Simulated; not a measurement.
Debugging an atomisation energy of C2H8Sn, SMILES C[CH2][SnH3] (unnamed code's Python interface).

The script reads `c2h8sn.xyz`:
```text
11

C    -1.01250    0.96340   -0.22520
C    -0.59740   -0.43070   -0.41060
Sn    1.31450   -0.68520    0.45810
H    -1.05060    1.27030    0.83910
H    -0.34760    1.69430   -0.75120
H    -2.06450    1.14850   -0.69690
H    -1.28350   -1.11550    0.08750
H    -0.49780   -0.65940   -1.49700
H     1.26390   -0.28960    2.22060
H     2.48580    0.39220   -0.28650
H     1.85510   -2.34530    0.28280
```

`run_tae.py`:
```python
"""Atomisation energy of C2H8Sn at the given geometry."""

from collections import Counter

import dft as az

params = {
    "basis": "def2-SVP",
    "level": "ccsd_t",
}


def energy(molecule, charge=0, unpaired=0):
    calc = molecule.calculation().basis(gaussian=params["basis"]).correlation(params["level"])
    if charge:
        calc = calc.charge(charge)
    if unpaired:
        calc = calc.spin("collinear", total=unpaired)
    report = calc.report
    if report["published_state_doubts"]:
        print("  doubts:", report["published_state_doubts"])
    return report["free_energy_ev"]


def main() -> None:
    geometry = az.Crystal.molecule_from_extxyz("c2h8sn.xyz")

    # unpaired electrons of the ground-state atoms
    unpaired = {"C": 2, "Sn": 2, "H": 1}
    counts = Counter(site.symbol for site in geometry.cartesian_sites)
    atom_energy = {s: energy(az.Crystal.molecule().atom(s, (0, 0, 0)), 0, unpaired[s]) for s in counts}
    whole = energy(geometry, 0, 0)
    for s, e in atom_energy.items():
        print(f"{s:2s} x{counts[s]}  {e:14.5f} eV")
    print(f"C2H8Sn: {whole:.5f} eV")
    split = sum(counts[s] * e for s, e in atom_energy.items()) - whole
    print(f"atomisation energy (no zero-point term): {split:.3f} eV, {split / sum(counts.values()):.3f} eV an atom")


if __name__ == "__main__":
    main()
```

Output of `python run_tae.py`:
```text
Traceback (most recent call last):
  File "run_tae.py", line 41, in <module>
    main()
    ~~~~^^
  File "run_tae.py", line 31, in main
    atom_energy = {s: energy(az.Crystal.molecule().atom(s, (0, 0, 0)), 0, unpaired[s]) for s in counts}
                      ~~~~~~^^^^^^^^^^^^^^^^^^^^^^^^^^^^^^^^^^^^^^^^^^^^^^^^^^^^^^^^^^
  File "run_tae.py", line 19, in energy
    report = calc.report
             ^^^^^^^^^^^
AttributeError: 'Calculation' object has no attribute 'report'
```

Why does it end like this?

The fault: the calculation is never run. The change:

```diff
--- before
+++ after
@@ -18,3 +18,3 @@
         calc = calc.spin("collinear", total=unpaired)
-    report = calc.report
+    report = calc.run(threads=1, backend="cpu").report
     if report["published_state_doubts"]:
```

With that change:

Running `python run_tae.py` prints:
```text
C  x2     -1026.28847 eV
Sn x1     -5807.13565 eV
H  x8       -13.58606 eV
C2H8Sn: -8003.43024 eV
atomisation energy (no zero-point term): 35.029 eV, 3.184 eV an atom
```

Notes:
- Total energies depend on the basis set; only differences at equal settings carry meaning.
- The geometry is a force-field or estimated start, not a minimum of this method, and the basis set is short of its limit. All parts are taken at fixed geometry, without zero-point energy.
- def2 sets replace the cores of elements past krypton by effective core potentials.
- The spin-orbit lowering of heavy atoms is left out.
- Timing: 12 s on 1 thread of Arm Neoverse V2, with other jobs on the host, peak memory 0.47 GiB.

(Lines on the test bed's own set-up are left out of the output.)
